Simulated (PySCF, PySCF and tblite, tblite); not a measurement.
# C₆H₁₆Si₂: telling isomers apart by computed NMR, part 3 of 4

PySCF and tblite. Atoms count from 0. The steps go on from the part before.

## 13. Shieldings, isomer B, conformer 3: B97-2/pcSseg-1 in water

What the job is given:

```
{"job": {"xc": "B97-2", "basis": "pcSseg-1", "solvent": "water", "kind": "nmr", "pop": false}, "charge": 0, "multiplicity": 1}
C     -2.640745     0.874100    -0.041671
C     -1.366008     0.038990     0.074411
C     -1.292324    -1.010020    -1.036308
Si     0.118897    -2.221051    -0.638860
C      1.334207    -1.092961     0.292793
C      1.205673     0.325279    -0.276294
Si     2.651550     1.430794     0.296698
C     -0.141322     0.969743     0.078325
H     -2.674283     1.634822     0.736328
H     -2.683341     1.370424    -1.009869
H     -3.522006     0.243210     0.058136
H     -1.402838    -0.489483     1.034594
H     -2.250347    -1.526885    -1.104823
H     -1.141251    -0.511708    -1.995290
H      0.724867    -2.743887    -1.869326
H     -0.346040    -3.326258     0.207709
H      2.360566    -1.444820     0.180036
H      1.132574    -1.073731     1.364635
H      1.259682     0.241294    -1.368525
H      2.486487     2.784288    -0.237917
H      2.662663     1.482978     1.760774
H      3.909304     0.856744    -0.185709
H     -0.079752     1.423947     1.072102
H     -0.317946     1.783953    -0.630481
```

Standard output:

```text
coarse grid: 19688 points
cycle   1  E = -817.0429613009  dE =  5.097e-01  |g| = 4.879e-01  |ddm| = 4.289e+00
cycle   2  E = -817.0062087579  dE =  3.675e-02  |g| = 6.161e-01  |ddm| = 1.101e+00
cycle   3  E = -817.1088417306  dE = -1.026e-01  |g| = 5.599e-02  |ddm| = 6.753e-01
cycle   4  E = -817.1094753217  dE = -6.336e-04  |g| = 2.507e-02  |ddm| = 7.957e-02
cycle   5  E = -817.1096240058  dE = -1.487e-04  |g| = 4.515e-03  |ddm| = 2.418e-02
cycle   6  E = -817.1096287754  dE = -4.770e-06  |g| = 1.130e-03  |ddm| = 5.408e-03
final grid: 177056 points
cycle   7  E = -817.1456251938  dE = -9.422e-05  |g| = 4.015e-03  |ddm| = 4.331e-02
cycle   8  E = -817.1456253511  dE = -1.573e-07  |g| = 2.851e-03  |ddm| = 5.840e-03
cycle   9  E = -817.1456269291  dE = -1.578e-06  |g| = 1.019e-03  |ddm| = 3.276e-03
cycle  10  E = -817.1456271844  dE = -2.553e-07  |g| = 8.963e-05  |ddm| = 9.703e-04
cycle  11  E = -817.1456271855  dE = -1.180e-09  |g| = 4.829e-05  |ddm| = 1.264e-04
cycle  12  E = -817.1456271861  dE = -5.634e-10  |g| = 5.716e-06  |ddm| = 4.042e-05
converged SCF energy = -817.1456271861

GIAO shielding tensors (ppm)
atom      isotropic    diamagn.    paramagn.     s11        s22        s33       span
  0 C      158.228     246.307     -88.079    140.761    147.299    186.624     45.862
  1 C      157.129     247.428     -90.299    153.711    158.339    159.337      5.626
  2 C      174.685     252.268     -77.583    162.021    167.390    194.645     32.624
  3 Si     399.354     880.439    -481.085    373.236    394.307    430.519     57.283
  4 C      179.709     252.130     -72.420    166.444    178.481    194.203     27.758
  5 C      170.568     251.773     -81.205    161.851    173.489    176.364     14.513
  6 Si     412.670     880.634    -467.964    374.179    388.564    475.269    101.090
  7 C      148.107     250.162    -102.055    127.320    147.252    169.750     42.430
  8 H       30.550      29.936       0.614     25.738     28.343     37.571     11.833
  9 H       31.037      30.596       0.440     27.686     29.036     36.388      8.702
 10 H       30.589      29.454       1.135     26.025     27.984     37.758     11.733
 11 H       30.260      34.202      -3.942     26.649     29.458     34.673      8.025
 12 H       31.087      31.314      -0.227     25.887     29.456     37.917     12.030
 13 H       31.274      32.782      -1.508     28.235     28.655     36.933      8.698
 14 H       27.851      29.665      -1.814     24.307     25.322     33.923      9.616
 15 H       27.789      29.607      -1.818     24.143     25.214     34.010      9.866
 16 H       31.003      31.288      -0.284     25.159     29.722     38.130     12.971
 17 H       31.245      32.997      -1.752     27.849     28.639     37.249      9.400
 18 H       30.718      34.039      -3.321     27.532     29.200     35.422      7.890
 19 H       28.062      29.707      -1.645     24.252     26.120     33.815      9.563
 20 H       28.406      30.072      -1.666     25.201     26.927     33.091      7.890
 21 H       28.134      29.674      -1.540     24.477     26.043     33.882      9.405
 22 H       30.223      34.579      -4.356     24.407     31.145     35.118     10.711
 23 H       30.593      34.674      -4.082     24.922     31.350     35.506     10.583
```

Run time: 35 s. Hardware: 1 thread of Intel Xeon 6985P-C at 2.30GHz, shared host; peak memory 1.3 GiB.

This run: HOMO -7.02 eV, LUMO 0.91 eV; dipole 0.77 D.

## 14. Single-point energy, isomer B, conformer 3: PBE0/def2-SVP in water

The job, as its differences from that of step 13:

```diff
@@ -1,2 +1,2 @@
-{"job": {"xc": "B97-2", "basis": "pcSseg-1", "solvent": "water", "kind": "nmr", "pop": false}, "charge": 0, "multiplicity": 1}
+{"job": {"xc": "PBE0", "basis": "def2-SVP", "solvent": "water", "kind": "sp"}, "charge": 0, "multiplicity": 1}
 C     -2.640745     0.874100    -0.041671
```

Standard output:

```text
coarse grid: 19688 points
cycle   1  E = -816.2025297595  dE =  5.168e-01  |g| = 4.482e-01  |ddm| = 4.700e+00
cycle   2  E = -816.1793797008  dE =  2.315e-02  |g| = 5.403e-01  |ddm| = 1.157e+00
cycle   3  E = -816.2594182223  dE = -8.004e-02  |g| = 4.796e-02  |ddm| = 6.674e-01
cycle   4  E = -816.2598673650  dE = -4.491e-04  |g| = 2.487e-02  |ddm| = 8.244e-02
cycle   5  E = -816.2600198306  dE = -1.525e-04  |g| = 3.658e-03  |ddm| = 2.842e-02
cycle   6  E = -816.2600231148  dE = -3.284e-06  |g| = 9.521e-04  |ddm| = 5.731e-03
final grid: 177056 points
cycle   7  E = -816.3691336967  dE = -4.854e-05  |g| = 9.011e-03  |ddm| = 5.105e-02
cycle   8  E = -816.3691208622  dE =  1.283e-05  |g| = 1.137e-02  |ddm| = 2.299e-02
cycle   9  E = -816.3691559571  dE = -3.509e-05  |g| = 6.700e-04  |ddm| = 1.322e-02
cycle  10  E = -816.3691560622  dE = -1.051e-07  |g| = 2.069e-04  |ddm| = 1.003e-03
cycle  11  E = -816.3691560727  dE = -1.059e-08  |g| = 4.166e-05  |ddm| = 2.467e-04
cycle  12  E = -816.3691560732  dE = -4.193e-10  |g| = 1.603e-05  |ddm| = 7.485e-05
converged SCF energy = -816.3691560732
```

Run time: 13 s. Hardware: 1 thread of Intel Xeon 6985P-C at 2.30GHz, shared host; peak memory 0.95 GiB.

This run: HOMO -7.22 eV, LUMO 1.11 eV; dipole 0.83 D.

## 15. Boltzmann average, isomer B: properties at B97-2/pcSseg-1 in water

What the job is given:

```
{"job": {"study": "conf", "smiles": "C[C@H]1C[SiH2]C[C@H]([SiH3])C1", "search": {"seed": 3052, "n_embed": 60, "ff_keep": 14, "window": 2.5, "nmax": 4, "temps": [250, 298.15, 350], "t_ref": 298.15, "order": 0.002}, "level": {"nmr": {"xc": "B97-2", "basis": "pcSseg-1", "solvent": "water"}, "sp": {"xc": "PBE0", "basis": "def2-SVP", "solvent": "water"}}, "kind": "conf"}, "charge": 0, "multiplicity": 1}
C     -1.593465    -1.639112     0.431844
C     -1.262686    -0.675215    -0.704583
C     -1.887543     0.701109    -0.462552
Si    -0.995980     1.678612     0.899105
C      0.841596     1.380825     0.525450
C      1.108873    -0.094016     0.206312
Si     2.962789    -0.366015    -0.162394
C      0.249517    -0.582449    -0.961830
H     -1.117516    -2.603837     0.264335
H     -1.260264    -1.248874     1.389695
H     -2.669180    -1.793725     0.490361
H     -1.706527    -1.091779    -1.620545
H     -1.837589     1.272250    -1.392757
H     -2.947742     0.579007    -0.235890
H     -1.334873     1.188100     2.242950
H     -1.337954     3.103881     0.815715
H      1.465841     1.692570     1.364265
H      1.147699     1.990608    -0.327862
H      0.852261    -0.685211     1.091389
H      3.218423    -1.790881    -0.386431
H      3.336562     0.389462    -1.360615
H      3.750133     0.106770     0.978006
H      0.410530     0.084208    -1.814445
H      0.595365    -1.576522    -1.261967
```

Standard output:

```text
conformer  sym    E(xTB)   E(DFT)   G(298.15 K)  weight  dipole/D
    1     C1      0.000    0.109    0.116   0.4440    1.325
    2     C1      0.290    0.000    0.000   0.5403    0.925
    3     C1      2.624    2.349    2.094   0.0158    0.834

mean shielding (ppm) by class
class atoms           250 K   298.15 K      350 K
  0 C  0             161.36    161.345    161.318
  1 C  1            153.879    153.906    153.945
  2 C  2            169.205    169.254    169.324
  3 Si 3            408.309    408.237    408.132
  4 C  4            174.298    174.341    174.403
  5 C  5            168.672    168.697    168.729
  6 Si 6            415.537    415.498    415.447
  7 C  7            145.003    145.034    145.076
  8 H  8,9,10        30.673     30.673     30.673
  9 H  11            29.832     29.834     29.838
 10 H  12            30.723     30.726      30.73
 11 H  13            31.116     31.117     31.119
 12 H  14            27.812     27.812     27.812
 13 H  15             27.87      27.87      27.87
 14 H  16            30.689     30.692     30.696
 15 H  17            30.977      30.98     30.983
 16 H  18            30.027     30.034     30.043
 17 H  19,20,21      28.169     28.169      28.17
 18 H  22            30.183     30.184     30.184
 19 H  23            30.302     30.304     30.307
```

The search (ETKDG and KDG, MMFF94s, GFN2-xTB) embedded 60 structures, kept 4 distinct ones after the force field and 4 after xTB; 3 were carried on (window 2.5 kcal/mol at the search's own energies). Energies: PBE0/def2-SVP in water with D3(BJ).

The conformers at 298 K:

```csv
no.,group,mirror pair,ΔE xTB,ΔE DFT,ΔG,weight (%),μ (D),"A, B, C (GHz)"
1,C1,no,0.00,0.11,0.12,44.4,1.32,"1.57, 1.24, 0.86"
2,C1,no,0.29,0.00,0.00,54.0,0.93,"2.02, 0.98, 0.76"
3,C1,no,2.62,2.35,2.09,1.6,0.83,"1.80, 1.01, 0.70"
```

Energies in kcal/mol. ΔG holds xTB vibrations and rotation, symmetry numbers and mirror pairs.

Weights (%) by temperature:

```csv
no.,250 K,298 K,350 K
2,54.4,54.0,53.5
1,44.9,44.4,43.7
3,0.8,1.6,2.8
```

How the weights hang on the way they are made:

```csv
scheme,2,1,3,mean μ (D)
DFT free energy,54,44,2,1.10
"DFT energy, symmetry counted",54,45,1,1.10
DFT energy alone,54,45,1,1.10
"xTB energy, symmetry counted",38,62,1,1.17
xTB free energy,38,61,1,1.17
lowest conformer only,100,0,0,0.93
equal weights,33,33,33,1.03
conformers found from three starts alone,97,0,3,0.92
```

Shifts against references run at the same level (¹H TMS 31.80, ²⁹Si TMS 354.2, ¹³C TMS 187.1 ppm of shielding), by class of atoms, at 298 K:

```csv
atoms,environment,no. 2,no. 1,no. 3,average
C7,sp3 CH2 in a ring,40.3,44.4,39.0,42.1
C1,sp3 CH in a ring,33.3,33.3,30.0,33.2
C0,methyl carbon,21.8,30.5,28.9,25.8
C5,sp3 CH bonded to Si,15.0,22.7,16.6,18.4
C2,sp3 CH2 bonded to Si,16.6,19.6,12.4,17.9
C4,sp3 CH2 bonded to Si,13.8,11.8,7.4,12.8
H14,"hydrogen on a silicon bonded to 2 C, in a 6-membered ring",4.13,3.81,3.95,3.98
H15,"hydrogen on a silicon bonded to 2 C, in a 6-membered ring",3.75,4.14,4.01,3.93
"H19, H20, H21",hydrogen on a silicon bonded to C,3.56,3.71,3.60,3.63
H11,hydrogen on an sp3 CH in a ring,2.36,1.49,1.54,1.96
H18,hydrogen on an sp3 CH bonded to Si,1.47,2.14,1.08,1.76
H22,hydrogen on an sp3 CH2 in a ring,1.46,1.80,1.57,1.61
H23,hydrogen on an sp3 CH2 in a ring,1.64,1.33,1.20,1.49
"H8, H9, H10",hydrogen on a methyl carbon,1.18,1.06,1.07,1.12
H16,hydrogen on an sp3 CH2 bonded to Si,0.99,1.25,0.79,1.11
H12,hydrogen on an sp3 CH2 bonded to Si,1.16,0.98,0.71,1.07
H17,hydrogen on an sp3 CH2 bonded to Si,0.62,1.06,0.55,0.82
H13,hydrogen on an sp3 CH2 bonded to Si,0.84,0.50,0.52,0.68
Si3,"silicon bonded to 2 C, 2 H, in a 6-membered ring",-54.9,-53.3,-45.1,-54.0
Si6,"silicon bonded to C, 3 H",-55.3,-68.6,-58.5,-61.3
```

Effective distances for nuclear Overhauser effects, ⟨r⁻⁶⟩^(−1/6) as a mean over all pairs of two classes, so longer than the nearest pair where a class holds remote atoms (Å): H12···H13 1.75; H16···H17 1.75; H22···H23 1.76; H14···H15 2.39; H11···H12 2.42; H16···H18 2.42; H11···H22 2.47; H18···H23 2.48.

## 16. Shieldings, isomer B, conformer 1: CAM-B3LYP/6-31G*

What the job is given:

```
{"job": {"xc": "CAM-B3LYP", "basis": "6-31G*", "kind": "nmr", "pop": false}, "charge": 0, "multiplicity": 1}
C     -1.819276    -1.972661    -0.253917
C     -0.858648    -0.781091    -0.296092
C     -1.661674     0.548089    -0.325261
Si    -0.535260     2.085425    -0.297396
C      0.894313     1.620481     0.871910
C      1.327481     0.113298     0.738576
Si     2.399777    -0.247509    -0.802657
C      0.107715    -0.831726     0.898086
H     -2.498963    -1.940421    -1.105829
H     -1.263279    -2.910491    -0.288371
H     -2.410643    -1.951372     0.662463
H     -0.262751    -0.860684    -1.222536
H     -2.333843     0.512283    -1.195144
H     -2.336799     0.535153     0.546249
H     -1.249348     3.251635     0.193487
H     -0.041946     2.384708    -1.632761
H      0.610054     1.780846     1.925073
H      1.791074     2.244804     0.733022
H      1.960330    -0.089247     1.625739
H      1.837347     0.266618    -2.039937
H      3.695701     0.385195    -0.619248
H      2.592324    -1.681440    -0.932226
H      0.477818    -1.858168     1.005306
H     -0.433238    -0.583960     1.819019
```

Standard output:

```text
coarse grid: 19688 points
cycle   1  E = -817.1034661258  dE =  6.914e-01  |g| = 3.891e-01  |ddm| = 4.028e+00
cycle   2  E = -817.1190494282  dE = -1.558e-02  |g| = 3.292e-01  |ddm| = 6.778e-01
cycle   3  E = -817.1476887832  dE = -2.864e-02  |g| = 4.229e-02  |ddm| = 3.556e-01
cycle   4  E = -817.1481399996  dE = -4.512e-04  |g| = 1.886e-02  |ddm| = 6.388e-02
cycle   5  E = -817.1482289519  dE = -8.895e-05  |g| = 2.572e-03  |ddm| = 1.963e-02
cycle   6  E = -817.1482306680  dE = -1.716e-06  |g| = 5.250e-04  |ddm| = 3.346e-03
final grid: 177056 points
cycle   7  E = -817.0656962962  dE = -2.410e-05  |g| = 4.158e-03  |ddm| = 1.995e-02
cycle   8  E = -817.0656970362  dE = -7.400e-07  |g| = 3.976e-03  |ddm| = 8.669e-03
cycle   9  E = -817.0657011877  dE = -4.152e-06  |g| = 2.598e-04  |ddm| = 3.913e-03
cycle  10  E = -817.0657012029  dE = -1.521e-08  |g| = 1.333e-04  |ddm| = 4.398e-04
cycle  11  E = -817.0657012075  dE = -4.514e-09  |g| = 2.726e-05  |ddm| = 1.469e-04
cycle  12  E = -817.0657012077  dE = -2.101e-10  |g| = 5.306e-06  |ddm| = 4.072e-05
converged SCF energy = -817.0657012077

GIAO shielding tensors (ppm)
atom      isotropic    diamagn.    paramagn.     s11        s22        s33       span
  0 C      166.366     247.758     -81.392    145.019    160.940    193.138     48.119
  1 C      162.278     241.569     -79.291    155.843    164.404    166.588     10.744
  2 C      174.631     245.959     -71.328    160.571    169.703    193.620     33.049
  3 Si     452.157     882.472    -430.315    434.137    442.144    480.190     46.053
  4 C      181.640     244.708     -63.069    166.160    183.276    195.482     29.323
  5 C      172.303     240.598     -68.296    166.742    169.441    180.725     13.982
  6 Si     458.627     882.318    -423.691    425.841    445.271    504.768     78.927
  7 C      153.295     245.637     -92.343    146.954    150.656    162.273     15.319
  8 H       31.240      30.436       0.804     27.165     29.122     37.434     10.268
  9 H       31.194      30.702       0.492     26.660     29.363     37.559     10.899
 10 H       31.492      30.910       0.582     28.452     29.535     36.489      8.037
 11 H       30.306      33.640      -3.334     26.142     30.576     34.201      8.059
 12 H       31.256      30.429       0.826     26.488     29.665     37.613     11.124
 13 H       31.701      31.348       0.353     28.003     30.472     36.628      8.625
 14 H       28.410      30.032      -1.621     24.892     25.867     34.473      9.581
 15 H       28.101      31.369      -3.269     25.054     26.008     33.240      8.186
 16 H       31.136      30.273       0.863     26.650     28.898     37.861     11.212
 17 H       31.203      29.266       1.937     26.290     29.492     37.828     11.539
 18 H       30.314      29.728       0.586     26.239     27.933     36.771     10.532
 19 H       28.383      31.959      -3.577     24.896     28.089     32.163      7.267
 20 H       28.715      30.276      -1.561     25.066     26.480     34.599      9.533
 21 H       28.733      31.063      -2.329     24.881     27.085     34.234      9.352
 22 H       30.448      32.697      -2.249     25.680     30.874     34.790      9.110
 23 H       30.924      33.059      -2.135     27.721     30.419     34.631      6.910
```

Wall time 27 s (1 thread of Intel Xeon 6985P-C at 2.30GHz, shared host); peak memory 0.99 GiB.

Key values: HOMO -9.02 eV, LUMO 2.31 eV; dipole 0.95 D.

## 17. Shieldings, isomer B, conformer 2: CAM-B3LYP/6-31G*

What the job is given:

```
{"job": {"xc": "CAM-B3LYP", "basis": "6-31G*", "kind": "nmr", "pop": false}, "charge": 0, "multiplicity": 1}
C     -1.623463    -1.656477     0.425291
C     -1.282361    -0.687103    -0.709669
C     -1.890927     0.716921    -0.442491
Si    -0.978335     1.694778     0.911863
C      0.860504     1.408534     0.517505
C      1.109690    -0.123887     0.205792
Si     2.973170    -0.336070    -0.141281
C      0.233800    -0.624448    -0.976672
H     -1.161081    -2.628456     0.247767
H     -1.273858    -1.277353     1.387732
H     -2.703693    -1.792609     0.488107
H     -1.741552    -1.080778    -1.628521
H     -1.842543     1.271064    -1.394752
H     -2.966304     0.581375    -0.258425
H     -1.282043     1.198989     2.244333
H     -1.333587     3.102612     0.856568
H      1.540095     1.704529     1.331798
H      1.198327     1.994386    -0.353267
H      0.802257    -0.691607     1.101805
H      3.307907    -1.726912    -0.398920
H      3.335822     0.454449    -1.304623
H      3.737305     0.133219     1.000603
H      0.404837     0.018119    -1.848652
H      0.564296    -1.633512    -1.254337
```

Standard output:

```text
coarse grid: 19688 points
cycle   1  E = -817.1045909595  dE =  6.843e-01  |g| = 3.888e-01  |ddm| = 4.028e+00
cycle   2  E = -817.1191829522  dE = -1.459e-02  |g| = 3.348e-01  |ddm| = 6.789e-01
cycle   3  E = -817.1486402688  dE = -2.946e-02  |g| = 4.350e-02  |ddm| = 3.590e-01
cycle   4  E = -817.1491273014  dE = -4.870e-04  |g| = 1.748e-02  |ddm| = 6.410e-02
cycle   5  E = -817.1492043968  dE = -7.710e-05  |g| = 2.809e-03  |ddm| = 1.908e-02
cycle   6  E = -817.1492064118  dE = -2.015e-06  |g| = 5.558e-04  |ddm| = 3.392e-03
final grid: 177056 points
cycle   7  E = -817.0665511339  dE = -2.531e-05  |g| = 4.318e-03  |ddm| = 1.944e-02
cycle   8  E = -817.0665518524  dE = -7.185e-07  |g| = 4.181e-03  |ddm| = 8.907e-03
cycle   9  E = -817.0665564035  dE = -4.551e-06  |g| = 2.756e-04  |ddm| = 4.063e-03
cycle  10  E = -817.0665564212  dE = -1.770e-08  |g| = 1.307e-04  |ddm| = 4.421e-04
cycle  11  E = -817.0665564256  dE = -4.371e-09  |g| = 3.051e-05  |ddm| = 1.562e-04
cycle  12  E = -817.0665564259  dE = -2.635e-10  |g| = 5.023e-06  |ddm| = 4.216e-05
converged SCF energy = -817.0665564259

GIAO shielding tensors (ppm)
atom      isotropic    diamagn.    paramagn.     s11        s22        s33       span
  0 C      173.688     248.652     -74.965    155.110    173.895    192.058     36.949
  1 C      164.400     237.306     -72.907    161.892    164.111    167.197      5.305
  2 C      177.854     245.275     -67.421    160.539    179.492    193.532     32.993
  3 Si     452.509     882.308    -429.799    436.675    443.325    477.529     40.854
  4 C      179.423     246.268     -66.845    162.676    181.825    193.768     31.093
  5 C      179.549     244.878     -65.329    169.265    183.216    186.165     16.901
  6 Si     448.410     882.425    -434.015    413.768    419.855    511.606     97.838
  7 C      156.990     244.538     -87.547    151.363    154.473    165.134     13.771
  8 H       31.489      31.091       0.399     27.062     29.427     37.979     10.916
  9 H       30.674      32.349      -1.675     27.151     31.211     33.661      6.509
 10 H       31.248      30.585       0.663     27.052     29.072     37.621     10.570
 11 H       29.937      30.389      -0.452     26.758     27.115     35.939      9.181
 12 H       31.177      30.436       0.741     27.498     28.592     37.443      9.945
 13 H       31.425      29.613       1.813     26.837     29.469     37.969     11.131
 14 H       28.142      31.225      -3.083     25.273     26.022     33.131      7.858
 15 H       28.398      29.944      -1.546     24.757     25.832     34.603      9.846
 16 H       31.298      30.512       0.786     26.016     30.068     37.809     11.793
 17 H       31.568      31.606      -0.038     27.688     30.413     36.604      8.916
 18 H       30.619      32.797      -2.178     26.998     30.577     34.281      7.283
 19 H       28.630      30.385      -1.754     24.679     26.689     34.523      9.843
 20 H       28.873      30.773      -1.900     25.606     27.381     33.632      8.026
 21 H       28.719      30.367      -1.648     25.086     26.850     34.220      9.134
 22 H       30.700      32.852      -2.152     26.728     30.632     34.741      8.013
 23 H       30.568      32.274      -1.707     24.979     31.036     35.688     10.709
```

Wall time 26 s (1 thread of Intel Xeon 6985P-C at 2.30GHz, shared host); peak memory 0.99 GiB.

This run: HOMO -8.57 eV, LUMO 2.18 eV; dipole 0.74 D.

(Part 3 of 4 ends here.)
